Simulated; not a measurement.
# TiAsSe: what a guessed cell relaxes into, part 2 of 4

Aim: relax a trial structure of TiAsSe and see where it ends.

DFT PBE, scalar-relativistic, plane waves, PAW.

**3. Rough relaxation on the coarse mesh**

Input file input.yaml:

```yaml
crystal:
  lattice:
    - [4.17659624, 0.0, 0.0]
    - [0.0, 4.21251276, 0.0]
    - [0.0, 0.0, 6.47526313]
  atoms:
    - { symbol: Ti, position: [0.0, 0.5, 0.60500001], spin: 1.0 }
    - { symbol: Ti, position: [0.5, 0.0, 0.39499999], spin: 1.0 }
    - { symbol: As, position: [0.5, 0.5, 0.94900001] }
    - { symbol: As, position: [0.0, 0.0, 0.05099999] }
    - { symbol: Se, position: [0.5, 0.5, 0.37300004] }
    - { symbol: Se, position: [0.0, 0.0, 0.62699996] }
basis:
  ecutwfc: 420
kpoints:
  mp_grid: { grid: [4, 4, 4] }
hamiltonian:
  xc: pbe
scf:
  occupations: { method: gaussian, width: 0.1 }
  lower_state_search: "off"
output:
  forces: true
  stress: true
  eigenvalues: true
  populations: true
magnetization:
  spin_polarized: true
relax:
  adjacent_minimum: "off"
  f_tol: 0.04
  max_steps: 70
  cell: { stress_tol: 0.4 }
```

Run with:

```bash
> dft run input.yaml --threads 1 --pin off --max-ram 2560MiB --backend cpu --events-out ev --progress --plain --runs-dir out
```

The program printed:

```text
Warning: RAYON_NUM_THREADS=1 ignored (pool sized by the plan → 1); use --threads N
Engine: dft, x86_64-unknown-linux-gnu
[... 5 set-up lines as earlier in the session ...]
  parameter kappa = 0.804
  parameter beta = 0.06672455060314922
  exchange = pbe_x(kappa = kappa, mu = beta*pi^2/3)
  correlation = pbe_c(beta = beta)
Crystal: 6 atoms, lattice volume = 113.926 Å³
Basis set: ecut = 420 eV, 2195 PW (Γ), exchange–correlation on 60×60×90 points (8 copies of the dense FFT grid, shifted against one another)
Bands: 53, of which v1, the nominal top of the filled ones, is band 43 counted from 1 (42 counted from 0)
[... 2 set-up lines as earlier in the session ...]
Magnetic group: BNS 59.405 (UNI 503), of the structure as read, at distance tolerance 4.8e-5 Å
k-points: 27 of 64
Non-local potential: Ti, projectors of the file, l = 0: 3, l = 1: 2, l = 2: 3, l = 3: 1
Non-local potential: As, projectors of the file, l = 0: 2, l = 1: 2, l = 2: 3, l = 3: 1
Non-local potential: Se, projectors of the file, l = 0: 2, l = 1: 2, l = 2: 3, l = 3: 1
PAW form: soft (Blöchl's): semilocal exchange-correlation on the pseudo side does not see the compensation charge
PAW one-centre angular grid: Ti, 590 points (default); XC on 64 Gauss nodes
PAW one-centre angular grid: As, 590 points (default); XC on 64 Gauss nodes
PAW one-centre angular grid: Se, 590 points (default); XC on 64 Gauss nodes
Initial density: superposition of atomic densities (chi_scale 0.1, normalization cell, long waves kept (reshape's long-wave potential 0.01 eV rms))
Starting moments: Σ|m| = 2 μB on 2 of 6 sites
Initial wavefunctions: pseudopotential atomic-orbital guess
Functional: x = pbe(κ = 0.804, μ = 0.2195149727645171), c = pbe(β = 0.06672455060314922)
SCF iter   1: F=—  HF=-25653.640943 eV  |F-HF|=—  |Δ(HF+E_count)|=         —  Δρ=8.27e-2 (↑7.76e-2 ↓8.27e-2)  dr2=6.55e1  dr2_m=1.00e-1  M=1.764 μB ∫|m|=2.056 μB  β_m=0.30  ethr=3.10e-3  ⟨swp⟩=5.9  Hψ=9884  notcnv=0
preconditioner: auto → Kerker (q_TF=auto, 2.603 Å⁻¹)  [metal: Δε(μ)=0.040 eV  Ē_g=7.042 eV  σ=0.100 eV  W_gap=0.22  n_scr=36 (ndim 8)  ℏωp=19.1 eV  f_vac=0.000  D(μ)=3.98/eV (n_scr^D=36)]
spin=Collinear: Kerker preconditioning applied to the charge; magnetization (m = ρ↑ − ρ↓) channel mixes plain (no charge-response kernel on spin).
SCF iter   2: F=—  HF=-25648.557503 eV  |F-HF|=—  |Δ(HF+E_count)|=    5.08e0  Δρ=3.94e-2 (↑3.94e-2 ↓2.67e-2)  dr2=1.71e0  dr2_m=7.06e-1  M=0.391 μB ∫|m|=0.760 μB  β_m=0.30  ethr=3.10e-3  ⟨swp⟩=3.0  Hψ=6463  notcnv=0  defer=108
SCF iter   3: F=—  HF=-25648.308958 eV  |F-HF|=—  |Δ(HF+E_count)|=   2.49e-1  Δρ=2.73e-2 (↑2.73e-2 ↓2.22e-2)  dr2=1.12e0  dr2_m=4.02e-1  M=0.319 μB ∫|m|=0.654 μB  β_m=0.30  ethr=1.99e-3  ⟨swp⟩=2.1  Hψ=3559  notcnv=0  defer=131
SCF iter   4: F=—  HF=-25647.983654 eV  |F-HF|=—  |Δ(HF+E_count)|=   3.25e-1  Δρ=1.82e-2 (↑1.18e-2 ↓1.82e-2)  dr2=1.21e-1  dr2_m=2.20e-1  M=0.276 μB ∫|m|=0.580 μB  β_m=0.30  ethr=1.31e-3  ⟨swp⟩=3.0  Hψ=5727  notcnv=0  defer=131
SCF iter   5: F=—  HF=-25647.988732 eV  |F-HF|=—  |Δ(HF+E_count)|=   5.08e-3  Δρ=1.23e-2 (↑1.23e-2 ↓1.17e-2)  dr2=3.78e-2  dr2_m=1.43e-1  M=0.207 μB ∫|m|=0.473 μB  β_m=0.30  ethr=1.41e-4  ⟨swp⟩=2.5  Hψ=5164  notcnv=0  defer=134
SCF iter   6: F=—  HF=-25648.013519 eV  |F-HF|=—  |Δ(HF+E_count)|=   2.48e-2  Δρ=1.10e-2 (↑1.10e-2 ↓7.74e-3)  dr2=2.28e-2  dr2_m=8.94e-2  M=0.160 μB ∫|m|=0.392 μB  β_m=0.30  ethr=4.40e-5  ⟨swp⟩=2.0  Hψ=5456  notcnv=0  defer=134
Mixer restart at iter 6: flushing history
spin-set hold released at iteration 6 (site moments contracting): the magnetisation degrees of freedom join the quasi-Newton model from the next iteration; the mixer history was flushed
SCF iter   7: F=—  HF=-25648.021026 eV  |F-HF|=—  |Δ(HF+E_count)|=   7.51e-3  Δρ=7.30e-3 (↑7.30e-3 ↓7.30e-3)  dr2=3.68e-3  dr2_m=5.47e-2  M=0.125 μB ∫|m|=0.331 μB  β_m=0.65  ethr=2.66e-5  ⟨swp⟩=2.5  Hψ=4772  notcnv=0  defer=134
SCF iter   8: F=—  HF=-25648.044567 eV  |F-HF|=—  |Δ(HF+E_count)|=   2.35e-2  Δρ=4.47e-3 (↑4.47e-3 ↓1.23e-3)  dr2=2.45e-2  dr2_m=7.85e-3  M=0.047 μB ∫|m|=0.166 μB  β_m=0.69  ethr=4.28e-6  ⟨swp⟩=2.3  Hψ=5285  notcnv=0  defer=134
SCF iter   9: F=—  HF=-25648.046161 eV  |F-HF|=—  |Δ(HF+E_count)|=   1.59e-3  Δρ=5.81e-4 (↑5.81e-4 ↓3.80e-4)  dr2=3.70e-4  dr2_m=2.03e-4  M=0.006 μB ∫|m|=0.056 μB  β_m=0.79  ethr=4.28e-6  ⟨swp⟩=2.0  Hψ=5446  notcnv=0  defer=134
SCF iter  10: F=—  HF=-25648.046594 eV  |F-HF|=—  |Δ(HF+E_count)|=   4.34e-4  Δρ=2.19e-4 (↑2.19e-4 ↓1.65e-4)  dr2=8.47e-5  dr2_m=2.80e-5  M=0.001 μB ∫|m|=0.023 μB  β_m=0.81  ethr=4.31e-7  ⟨swp⟩=2.0  Hψ=4420  notcnv=0  defer=134
SCF iter  11: F=—  HF=-25648.046599 eV  |F-HF|=—  |Δ(HF+E_count)|=   4.44e-6  Δρ=7.52e-5 (↑6.67e-5 ↓7.52e-5)  dr2=4.30e-5  dr2_m=1.13e-6  M=-0.000 μB ∫|m|=0.005 μB  β_m=0.90  ethr=9.85e-8  ⟨swp⟩=2.0  Hψ=4823  notcnv=0  defer=134
SCF iter  12: F=—  HF=-25648.046607 eV  |F-HF|=—  |Δ(HF+E_count)|=   8.42e-6  Δρ=2.85e-5 (↑2.85e-5 ↓1.78e-5)  dr2=4.64e-6  dr2_m=1.81e-7  M=-0.000 μB ∫|m|=0.001 μB  β_m=0.93  ethr=5.00e-8  ⟨swp⟩=2.0  Hψ=3469  notcnv=0  defer=134
SCF iter  13: F=—  HF=-25648.046608 eV  |F-HF|=—  |Δ(HF+E_count)|=   6.90e-7  Δρ=1.34e-5 (↑1.15e-5 ↓1.34e-5)  dr2=4.07e-7  dr2_m=1.16e-7  M=-0.000 μB ∫|m|=0.001 μB  β_m=0.87  ethr=5.40e-9  ⟨swp⟩=2.0  Hψ=4953  notcnv=0  defer=134
SCF iter  14: F=—  HF=-25648.046608 eV  |F-HF|=—  |Δ(HF+E_count)|=   9.20e-8  Δρ=8.17e-6 (↑4.29e-6 ↓8.17e-6)  dr2=1.20e-7  dr2_m=2.92e-8  M=-0.000 μB ∫|m|=0.001 μB  β_m=0.93  ethr=1.16e-10  ⟨swp⟩=10.7  Hψ=12509  notcnv=0
iter 15 did not close the SCF: its close was put off for a magnetic moment that had not settled (scf_convergence_deferred on its scf_iter line)
SCF iter  15: F=-25648.046608 eV  HF=-25648.046608 eV  |F-HF|=7.39e-10  |Δ(HF+E_count)|=   8.35e-8  Δρ=1.25e-6 (↑1.25e-6 ↓1.18e-6)  dr2=2.48e-9  dr2_m=1.07e-9  M=0.000 μB ∫|m|=0.000 μB  β_m=0.97  ethr=1.16e-10  ⟨swp⟩=4.8  Hψ=10350  notcnv=0
iter 16 did not close the SCF: its close was put off for a magnetic moment that had not settled (scf_convergence_deferred on its scf_iter line)
SCF iter  16: F=-25648.046608 eV  HF=-25648.046608 eV  |F-HF|=1.75e-10  |Δ(HF+E_count)|=   3.16e-9  Δρ=4.33e-7 (↑4.33e-7 ↓4.15e-7)  dr2=2.44e-10  dr2_m=1.65e-10  M=0.000 μB ∫|m|=0.000 μB  β_m=0.98  ethr=2.89e-12  ⟨swp⟩=1.9  Hψ=7524  notcnv=0
SCF iter  17: F=-25648.046608 eV  HF=-25648.046608 eV  |F-HF|=3.93e-10  |Δ(HF+E_count)|=  5.68e-10  Δρ=2.25e-7 (↑2.18e-7 ↓2.25e-7)  dr2=4.16e-10  dr2_m=7.12e-12  M=0.000 μB ∫|m|=0.000 μB  ethr=1.00e-12  ⟨swp⟩=1.0  Hψ=6749  notcnv=0
WARN: the starting moments were not kept: the SCF closed with an absolute magnetisation of 8.2e-6 μB, where they sum to 2 μB in size (2 sites). That is at most 0.1 of that sum. Measured as dr2_m measures the in/out step, that magnetisation stands 4.0e-12 eV from none, at or under the dr2_threshold of 1.0e-7 eV: it is no larger than a step whose dr2_m would equal this threshold. The system may hold no moment; this SCF shows only that its start led to no more than that. To try another start: raise the starting moments (crystal.atoms[].spin, magnetization.per_species, magnetization.initial_magnetization, or on a non-collinear deck that types none of these the spinor_matrix: blocks that start its atoms; where the total moment is fixed, keep their sum and leave initial_magnetization as it is; typed ones take the place of any that the run laid by itself, positive ones on a crystal's lanthanoids without a Hubbard term where scf.initial_density.shell_occupations: [] is typed) or, if the notice of its spin-set hold's release reads "site moments contracting" or "site moments show no strong build", lengthen the hold (scf.mixing.spin_hold: { on: { confirm: 4 } }). Each may lead to a state that holds a moment. A second SCF, from the converged charge density, with the starting moments and any scf.initial_density.shell_occupations laid on it anew, would have followed, and was not run: the deck does not ask for one (magnetization.retry_lost_moments is false, the default). To let it run, set magnetization.retry_lost_moments: true and run the deck again, where that key's refused combinations let it; where memory then withholds it, that run's warning says so.
SCF 1 converged in 17 iterations: F = -25648.046608 eV  dr2 = 4.16e-10
relax step   1: F+E_penalty+E_count = -25648.04660796 eV  Δ(F+E_penalty+E_count) = +0.000e0 eV  max|allowed force component| = 1.489e0 eV/Å  Δτ_max = 0.0000 Å  P = +24.062 GPa  Ω = 113.926 Å³  (17 SCF iters, dr2 threshold 1.00e-7 eV, accepted)
[... from here on, the SCF cycles and remarks between the steps are left out ...]
relax step   2: F+E_penalty+E_count = -25650.10520107 eV  Δ(F+E_penalty+E_count) = -2.059e0 eV  max|allowed force component| = 9.736e-1 eV/Å  Δτ_max = 0.0358 Å  P = +11.813 GPa  Ω = 119.493 Å³  energy of the carried Pulay correction = -9.049e-4 eV  (10 SCF iters, dr2 threshold 6.00e-7 eV, accepted)
relax step   3: F+E_penalty+E_count = -25651.48481514 eV  Δ(F+E_penalty+E_count) = -1.380e0 eV  max|allowed force component| = 3.638e-1 eV/Å  Δτ_max = 0.1040 Å  P = +4.158 GPa  Ω = 121.309 Å³  energy of the carried Pulay correction = -1.191e-3 eV  (9 SCF iters, dr2 threshold 6.00e-7 eV, accepted)
relax step   4: F+E_penalty+E_count = -25652.06500678 eV  Δ(F+E_penalty+E_count) = -5.802e-1 eV  max|allowed force component| = 3.629e-1 eV/Å  Δτ_max = 0.0519 Å  P = +1.784 GPa  Ω = 120.365 Å³  energy of the carried Pulay correction = -1.043e-3 eV  (9 SCF iters, dr2 threshold 6.00e-7 eV, accepted)
relax step   5: F+E_penalty+E_count = -25652.49381388 eV  Δ(F+E_penalty+E_count) = -4.288e-1 eV  max|allowed force component| = 1.761e-1 eV/Å  Δτ_max = 0.0746 Å  P = +1.344 GPa  Ω = 119.465 Å³  energy of the carried Pulay correction = -9.003e-4 eV  (11 SCF iters, dr2 threshold 6.00e-7 eV, accepted)
relax step   6: F+E_penalty+E_count = -25652.82646429 eV  Δ(F+E_penalty+E_count) = -3.327e-1 eV  max|allowed force component| = 3.801e-1 eV/Å  Δτ_max = 0.0382 Å  P = -0.286 GPa  Ω = 119.256 Å³  energy of the carried Pulay correction = -8.671e-4 eV  (9 SCF iters, dr2 threshold 6.00e-7 eV, accepted)
relax step   7: F+E_penalty+E_count = -25652.78467113 eV  Δ(F+E_penalty+E_count) = +4.179e-2 eV  max|allowed force component| = 2.920e-1 eV/Å  Δτ_max = 0.0279 Å  P = -0.435 GPa  Ω = 116.989 Å³  energy of the carried Pulay correction = -5.033e-4 eV  (11 SCF iters, dr2 threshold 6.00e-7 eV, rejected (line search))
relax step   8: F+E_penalty+E_count = -25652.88654788 eV  Δ(F+E_penalty+E_count) = -6.008e-2 eV  max|allowed force component| = 5.400e-2 eV/Å  Δτ_max = 0.0250 Å  P = -0.893 GPa  Ω = 119.969 Å³  energy of the carried Pulay correction = -9.802e-4 eV  (13 SCF iters, accepted)
relax step   9: F+E_penalty+E_count = -25652.88528520 eV  Δ(F+E_penalty+E_count) = +1.263e-3 eV  max|allowed force component| = 5.078e-2 eV/Å  Δτ_max = 0.0225 Å  P = +1.480 GPa  Ω = 116.352 Å³  energy of the carried Pulay correction = -3.997e-4 eV  (10 SCF iters, dr2 threshold 6.00e-7 eV, rejected (line search))
relax step  10: F+E_penalty+E_count = -25652.89458057 eV  Δ(F+E_penalty+E_count) = -8.033e-3 eV  max|allowed force component| = 2.397e-2 eV/Å  Δτ_max = 0.0058 Å  P = -0.267 GPa  Ω = 118.763 Å³  energy of the carried Pulay correction = -7.887e-4 eV  (12 SCF iters, accepted)
relax step  11: F+E_penalty+E_count = -25652.89536124 eV  Δ(F+E_penalty+E_count) = -7.807e-4 eV  max|allowed force component| = 1.045e-2 eV/Å  Δτ_max = 0.0018 Å  P = +0.025 GPa  Ω = 118.356 Å³  energy of the carried Pulay correction = -7.235e-4 eV  (8 SCF iters, dr2 threshold 5.83e-7 eV, accepted)
relax step  12: F+E_penalty+E_count = -25652.94735973 eV  Δ(F+E_penalty+E_count) = -5.200e-2 eV  max|allowed force component| = 1.033e-2 eV/Å  Δτ_max = 0.0000 Å  P = +0.819 GPa  Ω = 118.356 Å³  stress off target by 1.28e0 GPa  SCF on the basis re-selected at this cell (its energy is not comparable with the rows above)  (9 SCF iters)
relax step  13: F+E_penalty+E_count = -25652.95291321 eV  Δ(F+E_penalty+E_count) = -5.553e-3 eV  max|allowed force component| = 2.550e-2 eV/Å  Δτ_max = 0.0187 Å  P = +0.056 GPa  Ω = 119.798 Å³  energy of the carried Pulay correction = -1.777e-4 eV  (9 SCF iters, dr2 threshold 6.00e-7 eV, accepted)
relax step  14: F+E_penalty+E_count = -25652.95307274 eV  Δ(F+E_penalty+E_count) = -1.595e-4 eV  max|allowed force component| = 2.545e-2 eV/Å  Δτ_max = 0.0000 Å  P = +0.052 GPa  Ω = 119.798 Å³  stress off target by 1.33e-1 GPa  SCF on the basis re-selected at this cell (its energy is not comparable with the rows above)  (4 SCF iters)
basis re-selected at this cell: Δ(F+E_penalty+E_count) = -1.595e-4 eV, ΔP = -0.004 GPa vs the last step (what re-selecting the basis moved, of the pressure what is left beyond the Pulay correction that the steps carried, after the strain that the cell walked since its last selection, with what the two solves' SCF thresholds leave and, on support functions, any second-order correction that the steps lacked; it is no measure of the basis error at this ecutwfc). The dense FFT grid was sized anew with the basis: this SCF ran on 24×36×54 points, the steps before it on 24×36×50, so part of this shift can come from that change (see relax.cell in the input reference). This SCF's stress stands 1.33e-1 GPa from its target on what of the cell is left free (relax.cell.stress_tol is 4.00e-1 GPa) and its largest allowed force component is 2.55e-2 eV/Å (relax.f_tol is 4.00e-2 eV/Å): within both
SCF converged after 4 iterations
Magnetization: -0.0000 μB (43.0000 up, 43.0000 down)
Absolute magnetization: 0.0000 μB (∫|ρ↑−ρ↓|, with the PAW one-centre terms)
Spin contamination: 0.0000 ħ² per cell (⟨S²⟩ above its minimum at these occupations)
Per-site moments (μB) at R_I (Å): [(-4.96983864964387e-6, 1.0223451729047626), (-4.969838649618593e-6, 1.0223451729047626), (-4.11995122978496e-7, 1.1453297909087687), (-4.119951228226181e-7, 1.1453297909087687), (4.168191847650461e-7, 1.0223451729047626), (4.1681918485254126e-7, 1.0223451729047626)]
Free energy (F): -25652.953073 eV
Harris-Foulkes:  -25652.953073 eV  (|F-HF|=1.88e-9)
Internal energy: -25652.934445 eV  (E = F + TS)
E sigma→0 (E₀):  -25652.943759 eV
Entropy (-TS):   -0.018628 eV (-3.105 meV/atom)
Fermi energy:    11.332147 eV
--- Per-component energies (eV) ---
  E_band       = -1489.615104
  E_kinetic    = 988.111901
  E_local      = -9657.209018  (includes V_loc(G=0)·N_el)
  E_nonlocal   = -2517.464774
  E_hartree    = 4866.906223
  E_xc         = -563.046409
  E_vxc        = -600.466681  (∫ρ·V_xc dr)
  E_paw        = -9586.211850  (= ΣΔE_a)
  E_vpaw       = 563.602158  (= ΣTr[D̂ρ^β])
  E_aug_tail   = -0.000948  (compensation charges beyond the density's cutoff)
  E_ewald      = -9184.019570
  E_smearing   = -0.018628  (= −TS)
  E_closure    = 0.000000  (closes the sum)
  Σ components = -25652.953073   (vs F -25652.953073, Δ=0.00e0)
--- Forces (eV/Å), atoms counted from 1 ---
  atom   1  Ti     0.00000000    -0.00000000    -0.02545166
  atom   2  Ti     0.00000000     0.00000000     0.02545166
  atom   3  As     0.00000000    -0.00000000    -0.02215039
  atom   4  As     0.00000000     0.00000000     0.02215039
  atom   5  Se     0.00000000    -0.00000000    -0.01255797
  atom   6  Se     0.00000000     0.00000000     0.01255797
  max |Σ_I F_I| component: 1.73e-18 eV/Å
--- Stress (GPa, compression-positive) ---
       -0.038037      -0.000000       0.000000
       -0.000000       0.132814      -0.000000
        0.000000      -0.000000       0.061570
  P = ⅓ Tr σ = 0.0521 GPa (0.521 kbar)
--- Band table (eV; the first three rows and the last of 54) ---
  k-point 0 ↑: bands = ["-45.9497", "-45.9372", "-36.7787", "-36.7783", "-36.7746", "-36.7746", "-36.7606", "-36.7594", "-36.7542", "-36.7531", "-36.7476", "-36.7471", "-24.2911", "-24.2884", "-24.2822", "-24.2703", "-24.2139", "-24.2083", "-24.1674", "-24.1654", "-24.1543", "-24.1529", "-22.3872", "-22.3048", "-22.1840", "-22.1560", "-22.1328", "-22.1060", "-3.3437", "-2.4757", "-0.2499", "1.7265", "6.2336", "6.7706", "6.8992", "7.5934", "8.3613", "9.6169", "9.8921", "10.1258", "10.3734", "11.5136", "11.6513", "11.8400", "11.8883", "12.0993", "12.1189", "12.8515", "13.1999", "13.6101", "13.7220", "14.0285", "14.5903"]
[... 3 lines left out ...]
--- Relaxed structure (12 steps of the walk, 10 accepted, 2 SCFs on fresh bases) ---
  F+E_penalty+E_count = -25652.95307274 eV   max|allowed force component| = 2.545e-2 eV/Å   (the final SCF, on the basis selected at the relaxed cell)
  cell:  # Å, volume = 119.7982 Å³
    - [3.246004740269466, 0.0, 0.0]
    - [0.0, 4.927293805519122, 0.0]
    - [0.0, 0.0, 7.490185333885926]
  atoms:
    - { symbol: Ti, position: [-9.606755885042738e-37, 0.49999999999999994, 0.6137376096777689] }
    - { symbol: Ti, position: [0.5, 1.4287270850213665e-36, 0.3862623903222311] }
    - { symbol: As, position: [0.5, 0.49999999999999994, 0.9145052628931049] }
    - { symbol: As, position: [5.956188648726503e-35, -2.857454170042733e-36, 0.0854947371068952] }
    - { symbol: Se, position: [0.5, 0.49999999999999994, 0.35019725871281] }
    - { symbol: Se, position: [-1.2488782650555575e-35, 1.4287270850213665e-36, 0.64980274128719] }
--- Löwdin populations: 6 sites ---
  site symbol       q [e]    m [muB]
     0     Ti     11.4706    -0.0000
     1     Ti     11.4706    -0.0000
     2     As     15.1618    -0.0000
     3     As     15.1618    -0.0000
     4     Se     16.1956     0.0000
     5     Se     16.1956     0.0000
  spilling = 0.004000 (of n_electrons = 86.000000)
```

It took 13 min on 1 thread of Intel Xeon at 2.50GHz (Skylake/Cascade Lake), shared host; peak memory 0.63 GiB.

Relaxation path:

```
step  E - E(step 1) (eV/cell)  largest force component (eV/Å)  pressure (GPa)  volume (Å³)
   1                   0.0000                          1.4890           24.06       113.93
   2                  -2.0586                          0.9736           11.81       119.49
   3                  -3.4382                          0.3638            4.16       121.31
   4                  -4.0184                          0.3629            1.78       120.37
   5                  -4.4472                          0.1761            1.34       119.46
   6                  -4.7799                          0.3801           -0.29       119.26
   7                  -4.7381                          0.2920           -0.43       116.99
   8                  -4.8399                          0.0540           -0.89       119.97
   9                  -4.8387                          0.0508            1.48       116.35
  10                  -4.8480                          0.0240           -0.27       118.76
  11                  -4.8488                          0.0104            0.03       118.36
  12                  -4.9008                          0.0103            0.82       118.36
  13                  -4.9063                          0.0255            0.06       119.80
  14                  -4.9065                          0.0255            0.05       119.80
```

Step 1 is the start. Steps 12, 14 each repeat the geometry before them on a plane-wave basis chosen anew, so the energy can jump there without any move. Steps 7, 9 were tried and not accepted.

|  | before | after | change |
| --- | --- | --- | --- |
| a (Å) | 4.177 | 3.246 | -22.3 % |
| b (Å) | 4.213 | 4.927 | +17.0 % |
| c (Å) | 6.475 | 7.490 | +15.7 % |
| volume (Å³/atom) | 18.99 | 19.97 | +5.2 % |
| shortest distance (Å) | 2.111 | 2.478 | +17.4 % |
| space group (0.01 Å) | Pmmn | Pmmn | same |

Forces and stress were held to the start's 8 operations: a distortion of lower symmetry was not tested.

Site by site:

```csv
atom,Löwdin electrons
Ti1,11.47
Ti2,11.47
As3,15.16
As4,15.16
Se5,16.20
Se6,16.20
```

The Löwdin counts miss 0.34 of the 86 electrons, which the atomic orbitals do not span, so they are no charges.

**4. Coarse relaxation, continued**

The end of the coarse run is made exact in the group found at a tolerance of 0.06 Å and reduced to its primitive cell. The moments had died out, so spin is switched off.

Input file input.yaml:

```yaml
crystal:
  lattice:
    - [3.2460047403, 0.0, 0.0]
    - [0.0, 4.9272938055, 0.0]
    - [0.0, 0.0, 7.4901853339]
  atoms:
    - { symbol: Ti, position: [0.0, 0.5, 0.6137376097] }
    - { symbol: Ti, position: [0.5, 0.0, 0.3862623903] }
    - { symbol: As, position: [0.5, 0.5, 0.9145052629] }
    - { symbol: As, position: [0.0, 0.0, 0.0854947371] }
    - { symbol: Se, position: [0.5, 0.5, 0.3501972587] }
    - { symbol: Se, position: [0.0, 0.0, 0.6498027413] }
basis:
  ecutwfc: 420
kpoints:
  mp_grid: { grid: [6, 4, 2] }
hamiltonian:
  xc: pbe
scf:
  occupations: { method: gaussian, width: 0.1 }
  lower_state_search: "off"
output:
  forces: true
  stress: true
  eigenvalues: true
relax:
  adjacent_minimum: "off"
  f_tol: 0.04
  max_steps: 70
  cell: { stress_tol: 0.4 }
```

Run with:

```bash
> dft run input.yaml --threads 1 --pin off --max-ram 2560MiB --backend cpu --events-out ev --progress --plain --runs-dir out
```

The program printed, shortened:

```text
[...]
relax step   4: F+E_penalty+E_count = -25652.88481985 eV  Δ(F+E_penalty+E_count) = -8.452e-5 eV  max|allowed force component| = 3.127e-2 eV/Å  Δτ_max = 0.0000 Å  P = +0.094 GPa  Ω = 120.354 Å³  stress off target by 1.98e-1 GPa  SCF on the basis re-selected at this cell (its energy is not [...]
SCF converged after 6 iterations
Free energy (F): -25652.884820 eV
[...]
E sigma→0 (E₀):  -25652.875200 eV
[...]
    - { symbol: Ti, position: [-2.737939385053255e-34, 0.5, 0.6146462696121847] }
    - { symbol: Ti, position: [0.49999999999999994, -1.6286238284910044e-36, 0.3853537303878152] }
    - { symbol: As, position: [0.49999999999999994, 0.5, 0.9099682159999465] }
    - { symbol: As, position: [1.0426419283487224e-33, -1.628623828491015e-36, 0.09003178400005336] }
    - { symbol: Se, position: [0.49999999999999994, 0.5, 0.3502183670774238] }
    - { symbol: Se, position: [-3.5815708208540876e-34, 8.143119142455092e-36, 0.6497816329225761] }
```

Wall time 81 s (1 thread of Intel Xeon at 2.50GHz (Skylake/Cascade Lake), shared host); peak memory 0.5 GiB.

(Part 2 of 4 ends here.)
